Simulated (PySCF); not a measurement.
# BBr₄−: NMR shieldings, spin-spin couplings, relativistic core levels, part 2 of 3

PySCF 2.14.0. Atoms count from 0. The steps go on from the part before.

## Step 8: NMR shieldings: PBE/pcJ-1 Br:dyall-v2z, spin-free

Job settings and geometry (Å):

```
{"job": {"kind": "hnmr", "xc": "PBE", "basis": {"default": "pcJ-1", "Br": "dyall-v2z"}, "rel": "sf"}, "charge": -1, "multiplicity": 1}
Br    -1.325010    -0.834904     1.355748
B      0.018774    -0.013781     0.078092
Br     1.560497     0.774391     1.133474
Br    -0.880015     1.453992    -0.994612
Br     0.718730    -1.439266    -1.181433
```

Method: PBE/pcJ-1 Br:dyall-v2z GIAO NMR shielding, spin-free X2C, Gaussian nuclei, gas phase.

Output:

```text
spin-free SCF
coarse grid: 34512 points
cycle   1  E = -10448.8824691019  dE = -9.413e-02  |g| = 5.658e-01  |ddm| = 2.327e+00
cycle   2  E = -10448.8849842116  dE = -2.515e-03  |g| = 3.043e-01  |ddm| = 8.330e-01
cycle   3  E = -10448.8847784667  dE =  2.057e-04  |g| = 3.276e-01  |ddm| = 5.960e-01
cycle   4  E = -10448.9085611821  dE = -2.378e-02  |g| = 6.244e-02  |ddm| = 3.043e-01
cycle   5  E = -10448.9093899079  dE = -8.287e-04  |g| = 3.383e-02  |ddm| = 8.802e-02
cycle   6  E = -10448.9095570633  dE = -1.672e-04  |g| = 2.329e-03  |ddm| = 2.406e-02
cycle   7  E = -10448.9095586472  dE = -1.584e-06  |g| = 3.578e-04  |ddm| = 2.451e-03
final grid: 63504 points
cycle   8  E = -10448.9103213032  dE = -4.939e-07  |g| = 1.985e-03  |ddm| = 1.061e-03
cycle   9  E = -10448.9103213014  dE =  1.812e-09  |g| = 4.856e-04  |ddm| = 4.397e-04
cycle  10  E = -10448.9103212913  dE =  1.017e-08  |g| = 5.249e-04  |ddm| = 4.736e-04
cycle  11  E = -10448.9103213099  dE = -1.867e-08  |g| = 1.202e-04  |ddm| = 3.608e-04
cycle  12  E = -10448.9103213141  dE = -4.191e-09  |g| = 1.096e-05  |ddm| = 1.124e-04
converged SCF energy = -10448.9103213141
check of the scalar solution
cycle   1  E = -10448.9103213141  dE = -1.045e+04  |FDS-SDF| = 1.096e-05
cycle   2  E = -10448.9103213141  dE = -7.094e-11  |FDS-SDF| = 1.502e-05
converged, E = -10448.9103213141

Field gradients (au) and densities at the nuclei (bohr^-3)
atom        Vxx        Vyy        Vzz        centre      nuclear mean
  0 Br    -2.5968    -2.5978     5.1947      40848.023      40788.091
  1 B      0.0001     0.0001    -0.0002         70.944         70.943
  2 Br    -2.5959    -2.5985     5.1944      40848.023      40788.090
  3 Br    -2.5962    -2.5975     5.1937      40848.023      40788.091
  4 Br    -2.5965    -2.5976     5.1942      40848.022      40788.089
without picture change
  0 Br                           5.3687                     66306.429
  2 Br                           5.3684                     66306.428
  3 Br                           5.3677                     66306.429
  4 Br                           5.3682                     66306.426

Core orbital energies (eV)
atom   shell        mean    spread
  0 Br 1s       -13296.025   0.000
  0 Br 2s        -1725.136   0.000
  0 Br 3s         -231.782   0.000
  0 Br 4s          -15.144   0.000
  0 Br 2p        -1520.952   0.080
  0 Br 3p         -167.298   0.258
  0 Br 3d          -60.633   0.266
  2 Br 1s       -13296.022   0.000
  2 Br 2s        -1725.133   0.000
  2 Br 3s         -231.779   0.000
  2 Br 4s          -15.142   0.000
  2 Br 2p        -1520.949   0.080
  2 Br 3p         -167.294   0.258
  2 Br 3d          -60.630   0.265
  3 Br 1s       -13296.019   0.000
  3 Br 2s        -1725.130   0.000
  3 Br 3s         -231.777   0.000
  3 Br 4s          -15.140   0.000
  3 Br 2p        -1520.947   0.080
  3 Br 3p         -167.292   0.258
  3 Br 3d          -60.627   0.266
  4 Br 1s       -13296.029   0.000
  4 Br 2s        -1725.140   0.000
  4 Br 3s         -231.786   0.000
  4 Br 4s          -15.150   0.000
  4 Br 2p        -1520.957   0.080
  4 Br 3p         -167.302   0.258
  4 Br 3d          -60.637   0.266

Shielding tensors (ppm)
atom      isotropic    diamagn.    paramagn.     s11        s22        s33       span
  0 Br     2134.79     3138.08    -1003.29    1837.76    1838.04    2728.58     890.82
  1 B        69.76      180.00     -110.24      69.66      69.76      69.87       0.21
  2 Br     2133.64     3138.08    -1004.44    1836.15    1836.67    2728.09     891.94
  3 Br     2132.98     3138.18    -1005.20    1835.21    1835.57    2728.16     892.96
  4 Br     2135.83     3138.15    -1002.32    1839.82    1839.96    2727.72     887.90
```

Wall time 34 s (1 thread of Arm Neoverse V2, shared host); peak memory 1.3 GiB.

## Step 9: NMR shieldings: PBE/pcJ-1 Br:dyall-v2z, spin-free

Job settings and geometry (Å):

```
{"job": {"kind": "hnmr", "xc": "PBE", "basis": {"default": "pcJ-1", "Br": "dyall-v2z"}, "rel": "sf", "two": true}, "charge": -1, "multiplicity": 1}
Br    -1.325010    -0.834904     1.355748
B      0.018774    -0.013781     0.078092
Br     1.560497     0.774391     1.133474
Br    -0.880015     1.453992    -0.994612
Br     0.718730    -1.439266    -1.181433
```

Method: PBE/pcJ-1 Br:dyall-v2z GIAO NMR shielding, X2C without spin-orbit coupling but with the spin-dependent field terms, Gaussian nuclei, gas phase.

Output:

```text
spin-free SCF
coarse grid: 34512 points
cycle   1  E = -10448.8824691019  dE = -9.413e-02  |g| = 5.658e-01  |ddm| = 2.327e+00
cycle   2  E = -10448.8849842116  dE = -2.515e-03  |g| = 3.043e-01  |ddm| = 8.330e-01
cycle   3  E = -10448.8847784667  dE =  2.057e-04  |g| = 3.276e-01  |ddm| = 5.960e-01
cycle   4  E = -10448.9085611821  dE = -2.378e-02  |g| = 6.244e-02  |ddm| = 3.043e-01
cycle   5  E = -10448.9093899079  dE = -8.287e-04  |g| = 3.383e-02  |ddm| = 8.802e-02
cycle   6  E = -10448.9095570633  dE = -1.672e-04  |g| = 2.329e-03  |ddm| = 2.406e-02
cycle   7  E = -10448.9095586472  dE = -1.584e-06  |g| = 3.578e-04  |ddm| = 2.451e-03
final grid: 63504 points
cycle   8  E = -10448.9103213032  dE = -4.939e-07  |g| = 1.985e-03  |ddm| = 1.061e-03
cycle   9  E = -10448.9103213014  dE =  1.812e-09  |g| = 4.856e-04  |ddm| = 4.397e-04
cycle  10  E = -10448.9103212913  dE =  1.017e-08  |g| = 5.249e-04  |ddm| = 4.736e-04
cycle  11  E = -10448.9103213099  dE = -1.867e-08  |g| = 1.202e-04  |ddm| = 3.608e-04
cycle  12  E = -10448.9103213141  dE = -4.191e-09  |g| = 1.096e-05  |ddm| = 1.124e-04
converged SCF energy = -10448.9103213141
two-component SCF
cycle   1  E = -10448.9103213139  dE = -1.045e+04  |FDS-SDF| = 1.096e-05
cycle   2  E = -10448.9103213139  dE =  2.365e-11  |FDS-SDF| = 1.502e-05
converged, E = -10448.9103213139

Field gradients (au) and densities at the nuclei (bohr^-3)
atom        Vxx        Vyy        Vzz        centre      nuclear mean
  0 Br    -2.5968    -2.5978     5.1947      40848.023      40788.091
  1 B      0.0001     0.0001    -0.0002         70.944         70.943
  2 Br    -2.5959    -2.5985     5.1944      40848.023      40788.090
  3 Br    -2.5962    -2.5975     5.1937      40848.023      40788.091
  4 Br    -2.5965    -2.5976     5.1942      40848.022      40788.089
without picture change
  0 Br                           5.3687                     66306.429
  2 Br                           5.3684                     66306.428
  3 Br                           5.3677                     66306.429
  4 Br                           5.3682                     66306.426

Core orbital energies (eV)
atom   shell        mean    spread
  0 Br 1s       -13296.025   0.000
  0 Br 2s        -1725.136   0.000
  0 Br 3s         -231.782   0.000
  0 Br 4s          -15.144   0.000
  0 Br 2p1/2     -1521.005   0.000
  0 Br 2p3/2     -1520.926   0.000
  0 Br 3p1/2      -167.470   0.000
  0 Br 3p3/2      -167.212   0.000
  0 Br 3d3/2       -60.732   0.073
  0 Br 3d5/2       -60.567   0.193
  2 Br 1s       -13296.022   0.000
  2 Br 2s        -1725.133   0.000
  2 Br 3s         -231.779   0.000
  2 Br 4s          -15.142   0.000
  2 Br 2p1/2     -1521.002   0.000
  2 Br 2p3/2     -1520.922   0.000
  2 Br 3p1/2      -167.466   0.000
  2 Br 3p3/2      -167.208   0.000
  2 Br 3d3/2       -60.729   0.071
  2 Br 3d5/2       -60.563   0.193
  3 Br 1s       -13296.019   0.000
  3 Br 2s        -1725.130   0.000
  3 Br 3s         -231.777   0.000
  3 Br 4s          -15.140   0.000
  3 Br 2p1/2     -1521.000   0.000
  3 Br 2p3/2     -1520.920   0.000
  3 Br 3p1/2      -167.464   0.000
  3 Br 3p3/2      -167.206   0.000
  3 Br 3d3/2       -60.726   0.072
  3 Br 3d5/2       -60.561   0.193
  4 Br 1s       -13296.029   0.000
  4 Br 2s        -1725.140   0.000
  4 Br 3s         -231.786   0.000
  4 Br 4s          -15.150   0.000
  4 Br 2p1/2     -1521.010   0.000
  4 Br 2p3/2     -1520.930   0.000
  4 Br 3p1/2      -167.474   0.000
  4 Br 3p3/2      -167.216   0.000
  4 Br 3d3/2       -60.736   0.072
  4 Br 3d5/2       -60.571   0.193

Shielding tensors (ppm)
atom      isotropic    diamagn.    paramagn.     s11        s22        s33       span
  0 Br     2398.51     2985.40     -586.89    2101.64    2101.92    2991.96     890.32
  1 B        70.49      179.50     -109.01      70.38      70.48      70.60       0.21
  2 Br     2397.35     2985.39     -588.04    2100.03    2100.55    2991.48     891.44
  3 Br     2396.69     2985.49     -588.80    2099.08    2099.45    2991.55     892.46
  4 Br     2399.55     2985.47     -585.92    2103.70    2103.84    2991.10     887.41
```

It took 94 s on 1 thread of Arm Neoverse V2, shared host; peak memory 1.4 GiB.

## Step 10: Spin-spin couplings: PBE/pcJ-1 Br:dyall-v2z, spin-free

Job settings and geometry (Å):

```
{"job": {"kind": "hj", "xc": "PBE", "basis": {"default": "pcJ-1", "Br": "dyall-v2z"}, "rel": "sf", "atoms": [0]}, "charge": -1, "multiplicity": 1}
Br    -1.325010    -0.834904     1.355748
B      0.018774    -0.013781     0.078092
Br     1.560497     0.774391     1.133474
Br    -0.880015     1.453992    -0.994612
Br     0.718730    -1.439266    -1.181433
```

With the program's defaults for keys left out, this is: PBE/pcJ-1 Br:dyall-v2z indirect spin-spin coupling, X2C without spin-orbit coupling, Gaussian nuclei, gas phase.

Output:

```text
spin-free SCF
coarse grid: 34512 points
cycle   1  E = -10448.8824691019  dE = -9.413e-02  |g| = 5.658e-01  |ddm| = 2.327e+00
cycle   2  E = -10448.8849842116  dE = -2.515e-03  |g| = 3.043e-01  |ddm| = 8.330e-01
cycle   3  E = -10448.8847784667  dE =  2.057e-04  |g| = 3.276e-01  |ddm| = 5.960e-01
cycle   4  E = -10448.9085611821  dE = -2.378e-02  |g| = 6.244e-02  |ddm| = 3.043e-01
cycle   5  E = -10448.9093899079  dE = -8.287e-04  |g| = 3.383e-02  |ddm| = 8.802e-02
cycle   6  E = -10448.9095570633  dE = -1.672e-04  |g| = 2.329e-03  |ddm| = 2.406e-02
cycle   7  E = -10448.9095586472  dE = -1.584e-06  |g| = 3.578e-04  |ddm| = 2.451e-03
final grid: 63504 points
cycle   8  E = -10448.9103213032  dE = -4.939e-07  |g| = 1.985e-03  |ddm| = 1.061e-03
cycle   9  E = -10448.9103213014  dE =  1.812e-09  |g| = 4.856e-04  |ddm| = 4.397e-04
cycle  10  E = -10448.9103212913  dE =  1.017e-08  |g| = 5.249e-04  |ddm| = 4.736e-04
cycle  11  E = -10448.9103213099  dE = -1.867e-08  |g| = 1.202e-04  |ddm| = 3.608e-04
cycle  12  E = -10448.9103213141  dE = -4.191e-09  |g| = 1.096e-05  |ddm| = 1.124e-04
converged SCF energy = -10448.9103213141
two-component SCF
cycle   1  E = -10448.9103213139  dE = -1.045e+04  |FDS-SDF| = 1.096e-05
cycle   2  E = -10448.9103213139  dE =  2.365e-11  |FDS-SDF| = 1.502e-05
converged, E = -10448.9103213139

Indirect spin-spin couplings
  i        j     bonds      J/Hz   K/1e19 T2/J   anisotropy/Hz
  0  79Br   1  11B    1     -172.50     -178.00       242.9
  0  79Br   2  79Br   2      -42.15      -55.51       296.2
  0  79Br   3  79Br   2      -42.39      -55.83       296.3
  0  79Br   4  79Br   2      -42.30      -55.72       295.1
```

Run time: 76 s. Hardware: 1 thread of Arm Neoverse V2, shared host; peak memory 1.3 GiB.

## Step 11: Relativistic core levels: PBE/pcJ-1 Br:dyall-v2z, spin-free

Job settings and geometry (Å):

```
{"job": {"kind": "hxps", "xc": "PBE", "basis": {"default": "pcJ-1", "Br": "dyall-v2z"}, "rel": "sf", "holes": [[0, "3d"]]}, "charge": -1, "multiplicity": 1}
Br    -1.325010    -0.834904     1.355748
B      0.018774    -0.013781     0.078092
Br     1.560497     0.774391     1.133474
Br    -0.880015     1.453992    -0.994612
Br     0.718730    -1.439266    -1.181433
```

Level: PBE/pcJ-1 Br:dyall-v2z core ionisation, delta-SCF with one localised hole, spin-free X2C, Gaussian nuclei, gas phase.

Output:

```text
spin-free SCF
coarse grid: 34512 points
cycle   1  E = -10448.8824691019  dE = -9.413e-02  |g| = 5.658e-01  |ddm| = 2.327e+00
cycle   2  E = -10448.8849842116  dE = -2.515e-03  |g| = 3.043e-01  |ddm| = 8.330e-01
cycle   3  E = -10448.8847784667  dE =  2.057e-04  |g| = 3.276e-01  |ddm| = 5.960e-01
cycle   4  E = -10448.9085611821  dE = -2.378e-02  |g| = 6.244e-02  |ddm| = 3.043e-01
cycle   5  E = -10448.9093899079  dE = -8.287e-04  |g| = 3.383e-02  |ddm| = 8.802e-02
cycle   6  E = -10448.9095570633  dE = -1.672e-04  |g| = 2.329e-03  |ddm| = 2.406e-02
cycle   7  E = -10448.9095586472  dE = -1.584e-06  |g| = 3.578e-04  |ddm| = 2.451e-03
final grid: 63504 points
cycle   8  E = -10448.9103213032  dE = -4.939e-07  |g| = 1.985e-03  |ddm| = 1.061e-03
cycle   9  E = -10448.9103213014  dE =  1.812e-09  |g| = 4.856e-04  |ddm| = 4.397e-04
cycle  10  E = -10448.9103212913  dE =  1.017e-08  |g| = 5.249e-04  |ddm| = 4.736e-04
cycle  11  E = -10448.9103213099  dE = -1.867e-08  |g| = 1.202e-04  |ddm| = 3.608e-04
cycle  12  E = -10448.9103213141  dE = -4.191e-09  |g| = 1.096e-05  |ddm| = 1.124e-04
converged SCF energy = -10448.9103213141
two-component SCF
cycle   1  E = -10448.9103213139  dE = -1.045e+04  |FDS-SDF| = 1.096e-05
cycle   2  E = -10448.9103213139  dE =  2.365e-11  |FDS-SDF| = 1.502e-05
converged, E = -10448.9103213139

Field gradients (au) and densities at the nuclei (bohr^-3)
atom        Vxx        Vyy        Vzz        centre      nuclear mean
  0 Br    -2.5968    -2.5978     5.1947      40848.023      40788.091
  1 B      0.0001     0.0001    -0.0002         70.944         70.943
  2 Br    -2.5959    -2.5985     5.1944      40848.023      40788.090
  3 Br    -2.5962    -2.5975     5.1937      40848.023      40788.091
  4 Br    -2.5965    -2.5976     5.1942      40848.022      40788.089
without picture change
  0 Br                           5.3687                     66306.429
  2 Br                           5.3684                     66306.428
  3 Br                           5.3677                     66306.429
  4 Br                           5.3682                     66306.426

Core orbital energies (eV)
atom   shell        mean    spread
  0 Br 1s       -13296.025   0.000
  0 Br 2s        -1725.136   0.000
  0 Br 3s         -231.782   0.000
  0 Br 4s          -15.144   0.000
  0 Br 2p1/2     -1521.005   0.000
  0 Br 2p3/2     -1520.926   0.000
  0 Br 3p1/2      -167.470   0.000
  0 Br 3p3/2      -167.212   0.000
  0 Br 3d3/2       -60.732   0.073
  0 Br 3d5/2       -60.567   0.193
  2 Br 1s       -13296.022   0.000
  2 Br 2s        -1725.133   0.000
  2 Br 3s         -231.779   0.000
  2 Br 4s          -15.142   0.000
  2 Br 2p1/2     -1521.002   0.000
  2 Br 2p3/2     -1520.922   0.000
  2 Br 3p1/2      -167.466   0.000
  2 Br 3p3/2      -167.208   0.000
  2 Br 3d3/2       -60.729   0.071
  2 Br 3d5/2       -60.563   0.193
  3 Br 1s       -13296.019   0.000
  3 Br 2s        -1725.130   0.000
  3 Br 3s         -231.777   0.000
  3 Br 4s          -15.140   0.000
  3 Br 2p1/2     -1521.000   0.000
  3 Br 2p3/2     -1520.920   0.000
  3 Br 3p1/2      -167.464   0.000
  3 Br 3p3/2      -167.206   0.000
  3 Br 3d3/2       -60.726   0.072
  3 Br 3d5/2       -60.561   0.193
  4 Br 1s       -13296.029   0.000
  4 Br 2s        -1725.140   0.000
  4 Br 3s         -231.786   0.000
  4 Br 4s          -15.150   0.000
  4 Br 2p1/2     -1521.010   0.000
  4 Br 2p3/2     -1520.930   0.000
  4 Br 3p1/2      -167.474   0.000
  4 Br 3p3/2      -167.216   0.000
  4 Br 3d3/2       -60.736   0.072
  4 Br 3d5/2       -60.571   0.193

hole in 3d5/2 of atom 0
cycle   1  E = -10445.9510450728  dE = -1.045e+04  |FDS-SDF| = 2.229e+00
cycle   2  E = -10445.6640808835  dE =  2.870e-01  |FDS-SDF| = 2.860e+00
cycle   3  E = -10446.2591355096  dE = -5.951e-01  |FDS-SDF| = 5.156e-01
cycle   4  E = -10446.2970336495  dE = -3.790e-02  |FDS-SDF| = 3.469e-01
cycle   5  E = -10446.3267539130  dE = -2.972e-02  |FDS-SDF| = 4.703e-02
cycle   6  E = -10446.3271778867  dE = -4.240e-04  |FDS-SDF| = 1.765e-02
cycle   7  E = -10446.3272371639  dE = -5.928e-05  |FDS-SDF| = 2.688e-03
cycle   8  E = -10446.3272386811  dE = -1.517e-06  |FDS-SDF| = 5.394e-04
cycle   9  E = -10446.3272387463  dE = -6.519e-08  |FDS-SDF| = 1.284e-04
converged, E = -10446.3272387463

Core binding energies (eV)
atom   line    delta-SCF   -orbital   splitting
  0 Br 3d         70.227      60.63         -
```

Run time: 53 s. Hardware: 1 thread of Arm Neoverse V2, shared host; peak memory 1.4 GiB.

## Step 12: Relativistic core levels: PBE/pcJ-1 Br:dyall-v2z, non-relativistic

Job settings and geometry (Å):

```
{"job": {"kind": "hxps", "xc": "PBE", "basis": {"default": "pcJ-1", "Br": "dyall-v2z"}, "rel": "nr", "holes": [[0, "3d"]]}, "charge": -1, "multiplicity": 1}
Br    -1.325010    -0.834904     1.355748
B      0.018774    -0.013781     0.078092
Br     1.560497     0.774391     1.133474
Br    -0.880015     1.453992    -0.994612
Br     0.718730    -1.439266    -1.181433
```

Method: PBE/pcJ-1 Br:dyall-v2z core ionisation, delta-SCF with one localised hole, non-relativistic, Gaussian nuclei, gas phase.

Output:

```text
non-relativistic SCF
coarse grid: 34512 points
cycle   1  E = -10320.0509467974  dE = -8.520e+01  |g| = 5.157e+00  |ddm| = 2.644e+00
cycle   2  E = -10320.0854635773  dE = -3.452e-02  |g| = 2.079e+00  |ddm| = 6.134e-01
cycle   3  E = -10320.1555410593  dE = -7.008e-02  |g| = 1.050e+00  |ddm| = 4.836e-01
cycle   4  E = -10320.1907852452  dE = -3.524e-02  |g| = 1.080e-01  |ddm| = 3.225e-01
cycle   5  E = -10320.1914380404  dE = -6.528e-04  |g| = 5.914e-02  |ddm| = 1.299e-01
cycle   6  E = -10320.1924080318  dE = -9.700e-04  |g| = 1.120e-02  |ddm| = 6.135e-02
cycle   7  E = -10320.1924378680  dE = -2.984e-05  |g| = 5.899e-04  |ddm| = 1.209e-02
cycle   8  E = -10320.1924379426  dE = -7.465e-08  |g| = 8.454e-05  |ddm| = 6.910e-04
final grid: 63504 points
cycle   9  E = -10320.1923938071  dE = -5.230e-08  |g| = 1.309e-04  |ddm| = 9.720e-04
cycle  10  E = -10320.1923937948  dE =  1.230e-08  |g| = 2.368e-04  |ddm| = 3.277e-04
cycle  11  E = -10320.1923938103  dE = -1.544e-08  |g| = 3.872e-05  |ddm| = 2.471e-04
cycle  12  E = -10320.1923938106  dE = -2.947e-10  |g| = 1.780e-05  |ddm| = 4.740e-05
converged SCF energy = -10320.1923938106
two-component SCF
cycle   1  E = -10320.1923938106  dE = -1.032e+04  |FDS-SDF| = 1.780e-05
cycle   2  E = -10320.1923938106  dE = -4.911e-11  |FDS-SDF| = 2.521e-05
converged, E = -10320.1923938106

Field gradients (au) and densities at the nuclei (bohr^-3)
atom        Vxx        Vyy        Vzz        centre      nuclear mean
  0 Br    -2.4494    -2.4504     4.8999      29280.727      29256.889
  1 B      0.0001     0.0001    -0.0002         70.715         70.714
  2 Br    -2.4486    -2.4511     4.8997      29280.727      29256.889
  3 Br    -2.4489    -2.4502     4.8991      29280.727      29256.889
  4 Br    -2.4491    -2.4502     4.8994      29280.726      29256.888

Core orbital energies (eV)
atom   shell        mean    spread
  0 Br 1s       -13081.487   0.000
  0 Br 2s        -1675.439   0.000
  0 Br 3s         -223.598   0.000
  0 Br 4s          -14.566   0.000
  0 Br 2p1/2     -1509.702   0.000
  0 Br 2p3/2     -1509.623   0.000
  0 Br 3p1/2      -165.788   0.000
  0 Br 3p3/2      -165.533   0.000
  0 Br 3d3/2       -62.398   0.071
  0 Br 3d5/2       -62.236   0.189
  2 Br 1s       -13081.484   0.000
  2 Br 2s        -1675.436   0.000
  2 Br 3s         -223.595   0.000
  2 Br 4s          -14.564   0.000
  2 Br 2p1/2     -1509.699   0.000
  2 Br 2p3/2     -1509.620   0.000
  2 Br 3p1/2      -165.785   0.000
  2 Br 3p3/2      -165.529   0.000
  2 Br 3d3/2       -62.394   0.070
  2 Br 3d5/2       -62.233   0.189
  3 Br 1s       -13081.481   0.000
  3 Br 2s        -1675.433   0.000
  3 Br 3s         -223.592   0.000
  3 Br 4s          -14.561   0.000
  3 Br 2p1/2     -1509.697   0.000
  3 Br 2p3/2     -1509.617   0.000
  3 Br 3p1/2      -165.783   0.000
  3 Br 3p3/2      -165.527   0.000
  3 Br 3d3/2       -62.392   0.070
  3 Br 3d5/2       -62.231   0.189
  4 Br 1s       -13081.491   0.000
  4 Br 2s        -1675.443   0.000
  4 Br 3s         -223.602   0.000
  4 Br 4s          -14.572   0.000
  4 Br 2p1/2     -1509.707   0.000
  4 Br 2p3/2     -1509.627   0.000
  4 Br 3p1/2      -165.793   0.000
  4 Br 3p3/2      -165.537   0.000
  4 Br 3d3/2       -62.402   0.071
  4 Br 3d5/2       -62.240   0.189

hole in 3d5/2 of atom 0
cycle   1  E = -10317.1692306825  dE = -1.032e+04  |FDS-SDF| = 2.232e+00
cycle   2  E = -10316.8902370138  dE =  2.790e-01  |FDS-SDF| = 2.831e+00
cycle   3  E = -10317.4781570365  dE = -5.879e-01  |FDS-SDF| = 5.088e-01
cycle   4  E = -10317.5157870330  dE = -3.763e-02  |FDS-SDF| = 3.404e-01
cycle   5  E = -10317.5445281759  dE = -2.874e-02  |FDS-SDF| = 4.808e-02
cycle   6  E = -10317.5449914662  dE = -4.633e-04  |FDS-SDF| = 1.695e-02
cycle   7  E = -10317.5450460220  dE = -5.456e-05  |FDS-SDF| = 2.664e-03
cycle   8  E = -10317.5450475265  dE = -1.505e-06  |FDS-SDF| = 4.957e-04
cycle   9  E = -10317.5450475811  dE = -5.458e-08  |FDS-SDF| = 1.250e-04
converged, E = -10317.5450475811

Core binding energies (eV)
atom   line    delta-SCF   -orbital   splitting
  0 Br 3d         71.977      62.30         -
```

Run time: 41 s. Hardware: 1 thread of Arm Neoverse V2, shared host; peak memory 1.2 GiB.

(Part 2 of 3 ends here.)
